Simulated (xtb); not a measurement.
**Si2H5O4F (SMILES O[Si](O)(O)O[SiH2]F): GFN2-xTB**

Aim: the vertical singlet–triplet gap of Si2H5O4F at GFN2-xTB, from 2 runs. 

Program for the calculation: xtb 6.7.1.

6 further runs of the same task are left out: 1 that didn't finish, 5 set aside as unsound or not needed.

## 1. Starting point

The species is Si2H5O4F (12 atoms), meant as a singlet with charge 0. As SMILES, `O[Si](O)(O)O[SiH2]F`. The coordinates come from a PBE0-D4/def2-TZVP relaxation. This is one conformer, not always the lowest.

Bond lengths: O1–Si2 1.626 Å, Si2–O3 1.630 Å, Si2–O4 1.626 Å, Si2–O5 1.625 Å, O5–Si6 1.620 Å, Si6–F7 1.594 Å, O1–H8 0.958 Å, O3–H9 0.958 Å, O4–H10 0.958 Å, Si6–H11 1.477 Å, Si6–H12 1.478 Å. Some angles: O1–Si2–O3 114.8°, O1–Si2–O4 108.2°, O1–Si2–O5 105.1°, O3–Si2–O4 106.8°, O3–Si2–O5 108.5°, O4–Si2–O5 113.7°, Si2–O5–Si6 145.5°, O5–Si6–F7 108.8°, Si2–O1–H8 117.1°, Si2–O3–H9 117.7°.

## 2. Energy and gradient at GFN2-xTB

struc.xyz reads:

```xyz
12
FH5O4Si2
O      1.921500    -0.600600    -0.392100
Si     0.737700    -0.141200     0.623500
O      0.658200    -0.993200     2.010500
O      0.998500     1.409300     1.038100
O     -0.642200    -0.372700    -0.203700
Si    -1.567200     0.146500    -1.428200
F     -2.657400     1.158100    -0.854000
H      2.820400    -0.383700    -0.141300
H      0.294100    -1.878200     1.970000
H      0.574100     1.727800     1.836000
H     -2.293100    -1.008600    -1.993700
H     -0.767700     0.881400    -2.431000
```

Started as:

```
$ xtb struc.xyz --gfn 2 --grad > out.txt
```

Standard output:

```text
* xtb version 6.7.1
[...]
          :  # basis functions                  45          :
[...]
          :  # electrons                        44          :
[...]
          :  Hamiltonian                  GFN2-xTB          :
[...]
          :  net charge                          0          :
          :  unpaired electrons                  0          :
[...]
   *** convergence criteria satisfied after 12 iterations ***
[...]
         ::                     SUMMARY                     ::
         :::::::::::::::::::::::::::::::::::::::::::::::::::::
         :: total energy             -27.331253875783 Eh    ::
         :: gradient norm              0.029929682435 Eh/a0 ::
         :: HOMO-LUMO gap              6.676725066261 eV    ::
         ::.................................................::
         :: SCC energy               -27.479157142307 Eh    ::
         :: -> isotropic ES            0.139085847143 Eh    ::
         :: -> anisotropic ES         -0.007398088880 Eh    ::
         :: -> anisotropic XC         -0.002965784270 Eh    ::
         :: -> dispersion             -0.008151693773 Eh    ::
         :: repulsion energy           0.147903266524 Eh    ::
         :: add. restraining           0.000000000000 Eh    ::
         :: total charge               0.000000000000 e     ::
         :::::::::::::::::::::::::::::::::::::::::::::::::::::
[...]
        22        2.0000           -0.4203662             -11.4387 (HOMO)
        23                         -0.1750011              -4.7620 (LUMO)
[...]
     #   Z          covCN         q      C6AA      α(0)
     1   8 O        1.575    -0.474    22.388     6.385
     2  14 Si       3.202     0.709   132.106    24.145
     3   8 O        1.575    -0.486    22.637     6.420
     4   8 O        1.575    -0.474    22.396     6.386
     5   8 O        1.540    -0.437    21.674     6.280
     6  14 Si       3.408     0.601   103.483    19.991
     7   9 F        0.705    -0.262    11.912     4.075
     8   1 H        0.812     0.320     0.664     1.279
     9   1 H        0.811     0.317     0.670     1.285
    10   1 H        0.812     0.322     0.656     1.272
    11   1 H        0.914    -0.067     4.525     3.327
    12   1 H        0.914    -0.069     4.601     3.355
[...]
     #   Z sym  total        # sym  WBO       # sym  WBO       # sym  WBO
 ---------------------------------------------------------------------------
     1   8 O    2.160 --     2 Si   1.132     8 H    0.884
     2  14 Si   4.424 --     4 O    1.140     1 O    1.132     3 O    1.111
                             5 O    1.007
     3   8 O    2.145 --     2 Si   1.111     9 H    0.885
     4   8 O    2.163 --     2 Si   1.140    10 H    0.882
     5   8 O    2.337 --     6 Si   1.111     2 Si   1.007
     6  14 Si   4.001 --     5 O    1.111     7 F    1.096    12 H    0.886
                            11 H    0.884
     7   9 F    1.202 --     6 Si   1.096
     8   1 H    0.898 --     1 O    0.884
     9   1 H    0.899 --     3 O    0.885
    10   1 H    0.896 --     4 O    0.882
    11   1 H    0.996 --     6 Si   0.884
[...]
molecular dipole:
                 x           y           z       tot (Debye)
 q only:        0.455      -0.397       0.164
   full:        0.499      -0.499       0.432       2.103
molecular quadrupole (traceless):
[...]
          | TOTAL ENERGY              -27.331253875783 Eh   |
          | GRADIENT NORM               0.029929682435 Eh/α |
          | HOMO-LUMO GAP               6.676725066261 eV   |
           -------------------------------------------------
[...]
```

Standard error:

```text
normal termination of xtb
```

Wall time 0.055 s (1 thread of Intel Xeon Platinum 8375C at 2.90GHz (Ice Lake), shared host).

## 3. The triplet, same level

struc.xyz reads:

```xyz
12
FH5O4Si2
O      1.92150    -0.60060    -0.39210
Si     0.73770    -0.14120     0.62350
O      0.65820    -0.99320     2.01050
O      0.99850     1.40930     1.03810
O     -0.64220    -0.37270    -0.20370
Si    -1.56720     0.14650    -1.42820
F     -2.65740     1.15810    -0.85400
H      2.82040    -0.38370    -0.14130
H      0.29410    -1.87820     1.97000
H      0.57410     1.72780     1.83600
H     -2.29310    -1.00860    -1.99370
H     -0.76770     0.88140    -2.43100
```

Started as:

```
$ xtb --grad --gfn2 -u 2 --json --parallel 1 -- struc.xyz > struc.out 2> xtb.err
```

Standard output:

```text
* xtb version 6.7.1
[...]
          :  # basis functions                  45          :
[...]
          :  # electrons                        44          :
[...]
          :  Hamiltonian                  GFN2-xTB          :
[...]
          :  net charge                          0          :
          :  unpaired electrons                  2          :
[...]
   *** convergence criteria satisfied after 16 iterations ***
[...]
         ::                     SUMMARY                     ::
         :::::::::::::::::::::::::::::::::::::::::::::::::::::
         :: total energy             -27.075716962874 Eh    ::
         :: gradient norm              0.053806156922 Eh/a0 ::
         :: HOMO-LUMO gap              0.763087585173 eV    ::
         ::.................................................::
         :: SCC energy               -27.223620229398 Eh    ::
         :: -> isotropic ES            0.137071407621 Eh    ::
         :: -> anisotropic ES         -0.017163111599 Eh    ::
         :: -> anisotropic XC         -0.007815552481 Eh    ::
         :: -> dispersion             -0.007652765112 Eh    ::
         :: repulsion energy           0.147903266524 Eh    ::
         :: add. restraining           0.000000000000 Eh    ::
         :: total charge               0.000000000497 e     ::
         :::::::::::::::::::::::::::::::::::::::::::::::::::::
[...]
        23        1.0000           -0.1518445              -4.1319 (HOMO)
        24        0.0000           -0.1238015              -3.3688 (LUMO)
[...]
     #   Z          covCN         q      C6AA      α(0)
     1   8 O        1.575    -0.492    22.773     6.439
     2  14 Si       3.202     0.697   132.500    24.181
     3   8 O        1.575    -0.501    22.963     6.466
     4   8 O        1.575    -0.482    22.565     6.410
     5   8 O        1.540    -0.425    21.422     6.244
     6  14 Si       3.408     0.315   111.230    20.726
     7   9 F        0.705    -0.284    12.152     4.116
     8   1 H        0.812     0.308     0.695     1.309
     9   1 H        0.811     0.308     0.696     1.310
    10   1 H        0.812     0.315     0.676     1.290
    11   1 H        0.914     0.114     1.664     2.018
    12   1 H        0.914     0.126     1.566     1.957
[...]
     #   Z sym  total        # sym  WBO       # sym  WBO       # sym  WBO
 ---------------------------------------------------------------------------
     1   8 O    2.135 --     2 Si   1.100     8 H    0.890
     2  14 Si   4.442 --     4 O    1.110     1 O    1.100     3 O    1.085
                             5 O    1.060
     3   8 O    2.124 --     2 Si   1.085     9 H    0.893
     4   8 O    2.156 --     2 Si   1.110    10 H    0.888
     5   8 O    2.362 --     2 Si   1.060     6 Si   1.004
     6  14 Si   3.474 --     7 F    1.053     5 O    1.004    11 H    0.669
                            12 H    0.654
     7   9 F    1.189 --     6 Si   1.053
     8   1 H    0.905 --     1 O    0.890
     9   1 H    0.905 --     3 O    0.893
    10   1 H    0.901 --     4 O    0.888
    11   1 H    0.902 --     6 Si   0.669
[...]
molecular dipole:
                 x           y           z       tot (Debye)
 q only:        0.140      -0.501      -0.744
   full:        0.503      -0.431       0.028       1.686
molecular quadrupole (traceless):
[...]
          | TOTAL ENERGY              -27.075716962874 Eh   |
          | GRADIENT NORM               0.053806156922 Eh/α |
          | HOMO-LUMO GAP               0.763087585173 eV   |
           -------------------------------------------------
[...]
```

Standard error:

```text
normal termination of xtb
```

It took 0.046 s on 1 thread of Intel Xeon Platinum 8375C at 2.90GHz (Ice Lake), shared host.

## 4. Outcome

Level: GFN2-xTB.

| quantity | value |
| --- | --- |
| singlet: total energy | -27.33125 Eh |
| singlet: dipole moment | 2.10 D |
| singlet: HOMO energy | -11.44 eV |
| singlet: LUMO energy | -4.76 eV |
| singlet: HOMO–LUMO gap | 6.68 eV |
| singlet: dispersion energy | -21.40 kJ/mol |
| singlet: largest force on an atom | 1.021 eV/Å |
| singlet: mean polarisability (D4 model) | 84.2 bohr³ |
| triplet: total energy | -27.07572 Eh |
| triplet: dipole moment | 1.69 D |
| triplet: HOMO energy (partly filled) | -4.13 eV |
| triplet: LUMO energy | -3.37 eV |
| triplet: dispersion energy | -20.09 kJ/mol |
| triplet: largest force on an atom | 1.658 eV/Å |
| triplet: mean polarisability (D4 model) | 82.5 bohr³ |
| vertical energy of the triplet above the singlet | 6.954 eV |

What this shows: The method runs without spin polarisation, so open shells lack the exchange term that lowers high spin: such gaps come out too high and can have the wrong sign. The largest force (singlet) is 1.02 eV/Å: the shape isn't a stationary point for this species at this level. At this shape the triplet lies 6.95 eV (160 kcal/mol) above the singlet.
